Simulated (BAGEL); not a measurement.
# HF/aug-cc-pVDZ (density fitting with qzvpp-jkfit) run of AlHSeF2 (SMILES [F][Al]([F])[SeH])

What is the vertical ionisation energy of AlHSeF2 at HF/aug-cc-pVDZ (density fitting with qzvpp-jkfit)? 

The calculation is run with BAGEL 1.2.2.

3 further runs of the same task are left out: 2 that didn't finish, 1 set aside as unsound or not needed.

**1. The structure to begin with**

AlHSeF2: 5 atoms, total charge 0, spin state singlet. SMILES: `[F][Al]([F])[SeH]`. The shape is that of a PBE0-D4/def2-TZVP optimisation.

Bond lengths: F1–Al2 1.637 Å, Al2–F3 1.638 Å, Al2–Se4 2.285 Å, Se4–H5 1.470 Å. Angles: F1–Al2–F3 119.2°, F1–Al2–Se4 119.5°, F3–Al2–Se4 121.3°, Al2–Se4–H5 89.9°.

**2. The energy at HF/aug-cc-pVDZ (density fitting with qzvpp-jkfit)**

Input file input.json:

```json
{ "bagel" : [

{
  "title" : "molecule",
  "basis" : "aug-cc-pvdz.json",
  "df_basis" : "qzvpp-jkfit",
  "angstrom" : "true",
  "geometry" : [
    { "atom" : "F", "xyz" : [    0.820000,   -0.356200,    2.013500 ] },
    { "atom" : "Al", "xyz" : [    0.406700,   -0.281200,    0.431800 ] },
    { "atom" : "F", "xyz" : [    1.229200,   -1.192000,   -0.652600 ] },
    { "atom" : "Se", "xyz" : [   -1.302500,    1.088600,   -0.219800 ] },
    { "atom" : "H", "xyz" : [   -1.103600,    0.667100,   -1.614300 ] }
  ]
},
{ "title" : "hf" },
{ "title" : "print", "file" : "orbitals.molden", "orbitals" : "true" }

]}
```

The basis set aug-cc-pVDZ is read from a file made from the Basis Set Exchange's data (not shown).

Run with:

```sh
$ BAGEL_NUM_THREADS=1 BAGEL input.json > input.out
```

The program printed:

```text
* using 1 threads per process

  ===============================================================
  ===============================================================

  *** Geometry ***

  { "atom" : "F", "xyz" : [      1.549575,     -0.673120,      3.804964 ] },
  { "atom" : "Al", "xyz" : [      0.768552,     -0.531391,      0.815984 ] },
  { "atom" : "F", "xyz" : [      2.322851,     -2.252554,     -1.233235 ] },
  { "atom" : "Se", "xyz" : [     -2.461368,      2.057156,     -0.415362 ] },
  { "atom" : "H", "xyz" : [     -2.085502,      1.260636,     -3.050585 ] },

  Number of auxiliary basis functions:      566

  Since a DF basis is specified, we compute 2- and 3-index integrals:
    o Being stored without compression. Storage requirement is 0.063 GB

  Number of basis functions:      118
  Number of electrons      :       66

    * METHOD: MOLECULE                             0.43

  *** RHF ***

  === Nuclear Repulsion ===
   305.3126108622

      * DIIS with orbital gradients will be used.

  === RHF iteration (aug-cc-pvdz.json) ===
      0      -2841.05115176          0.01616773           0.23
      1      -2841.25523005          0.01303839           0.23
      2      -2841.42228491          0.00138400           0.28
      3      -2841.42463904          0.00031602           0.21
      4      -2841.42479579          0.00011052           0.18
      5      -2841.42481733          0.00002842           0.14
      6      -2841.42481862          0.00000879           0.17
      7      -2841.42481873          0.00000398           0.20
      8      -2841.42481875          0.00000170           0.19
      9      -2841.42481875          0.00000034           0.21
     10      -2841.42481875          0.00000010           0.23
     11      -2841.42481875          0.00000004           0.22
     12      -2841.42481875          0.00000001           0.15
     13      -2841.42481875          0.00000000           0.16
    * SCF iteration converged.

    * Permanent dipole moment:
           (    0.330513,    -0.218360,     0.387072) a.u.

    * METHOD: HF                                   3.22

    * METHOD: PRINT                                0.01

  ===============================================================
```

Wall time 3.9 s (1 thread of Intel Xeon 6975P-C (Granite Rapids), shared host); peak memory 0.21 GiB.

**3. The doublet cation, same level**

Input file input.json:

```json
{ "bagel": [

{
  "title": "molecule",
  "basis": "aug-cc-pvdz.json",
  "df_basis": "qzvpp-jkfit",
  "angstrom": true,
  "geometry": [
    { "atom": "F", "xyz": [       0.820000,      -0.356200,       2.013500 ] },
    { "atom": "Al", "xyz": [       0.406700,      -0.281200,       0.431800 ] },
    { "atom": "F", "xyz": [       1.229200,      -1.192000,      -0.652600 ] },
    { "atom": "Se", "xyz": [      -1.302500,       1.088600,      -0.219800 ] },
    { "atom": "H", "xyz": [      -1.103600,       0.667100,      -1.614300 ] }
  ]
},

{ "title": "uhf", "charge": 1, "nopen": 1 },

{ "title": "print", "file": "orbitals.molden", "orbitals": true }

]}
```

The basis set aug-cc-pVDZ is read from a file made from the Basis Set Exchange's data (not shown).

Run with:

```sh
$ BAGEL_NUM_THREADS=1 BAGEL input.json > input.out
```

The program printed:

```text
* using 1 threads per process

  ===============================================================
  ===============================================================

  *** Geometry ***

  { "atom" : "F", "xyz" : [      1.549575,     -0.673120,      3.804964 ] },
  { "atom" : "Al", "xyz" : [      0.768552,     -0.531391,      0.815984 ] },
  { "atom" : "F", "xyz" : [      2.322851,     -2.252554,     -1.233235 ] },
  { "atom" : "Se", "xyz" : [     -2.461368,      2.057156,     -0.415362 ] },
  { "atom" : "H", "xyz" : [     -2.085502,      1.260636,     -3.050585 ] },

  Number of auxiliary basis functions:      566

  Since a DF basis is specified, we compute 2- and 3-index integrals:
    o Being stored without compression. Storage requirement is 0.063 GB

  Number of basis functions:      118
  Number of electrons      :       66

    * METHOD: MOLECULE                             0.56

  *** Open-shell HF ***

  === Nuclear Repulsion ===
   305.3126108622

      * DIIS with orbital gradients will be used.

  === UHF iteration (aug-cc-pvdz.json) ===
      0      -2840.65631485          0.03644637           0.43
      1      -2840.88028597          0.02905277           0.46
      2      -2840.99361819          0.01671908           0.42
      3      -2841.08035066          0.00143403           0.41
      4      -2841.08097528          0.00019825           0.48
      5      -2841.08099730          0.00005650           0.47
      6      -2841.08100180          0.00001286           0.40
      7      -2841.08100301          0.00000331           0.29
      8      -2841.08100341          0.00000164           0.26
      9      -2841.08100356          0.00000068           0.43
     10      -2841.08100368          0.00000042           0.48
     11      -2841.08100376          0.00000023           0.46
     12      -2841.08100378          0.00000010           0.50
     13      -2841.08100378          0.00000004           0.46
     14      -2841.08100379          0.00000002           0.46
     15      -2841.08100379          0.00000001           0.34
     16      -2841.08100379          0.00000001           0.35
    * SCF iteration converged.

    * S^2 (UHF) is 0.7600

    * Permanent dipole moment:
           (    1.507164,    -1.128920,     1.017954) a.u.

    * METHOD: UHF                                  7.56

    * METHOD: PRINT                                0.02

  ===============================================================
```

Run time: 8.4 s. Hardware: 1 thread of Intel Xeon 6975P-C (Granite Rapids), shared host; peak memory 0.22 GiB.

**4. Outcome**

At HF/aug-cc-pVDZ (density fitting with qzvpp-jkfit):

| quantity | value |
| --- | --- |
| singlet AlHSeF2: total energy | -2841.42482 Eh |
| singlet AlHSeF2: dipole moment | 1.41 D |
| singlet AlHSeF2: HOMO energy | -10.45 eV |
| singlet AlHSeF2: LUMO energy | 0.61 eV |
| singlet AlHSeF2: HOMO–LUMO gap | 11.06 eV |
| doublet cation: total energy | -2841.08100 Eh |
| doublet cation: ⟨S²⟩ | 0.760 |
| vertical ionisation energy (to the doublet cation) | 9.356 eV |

Removing an electron at fixed nuclei costs 9.36 eV (216 kcal/mol). −ε(HOMO) before ionisation, 10.45 eV, is 1.10 eV above this ionisation energy.
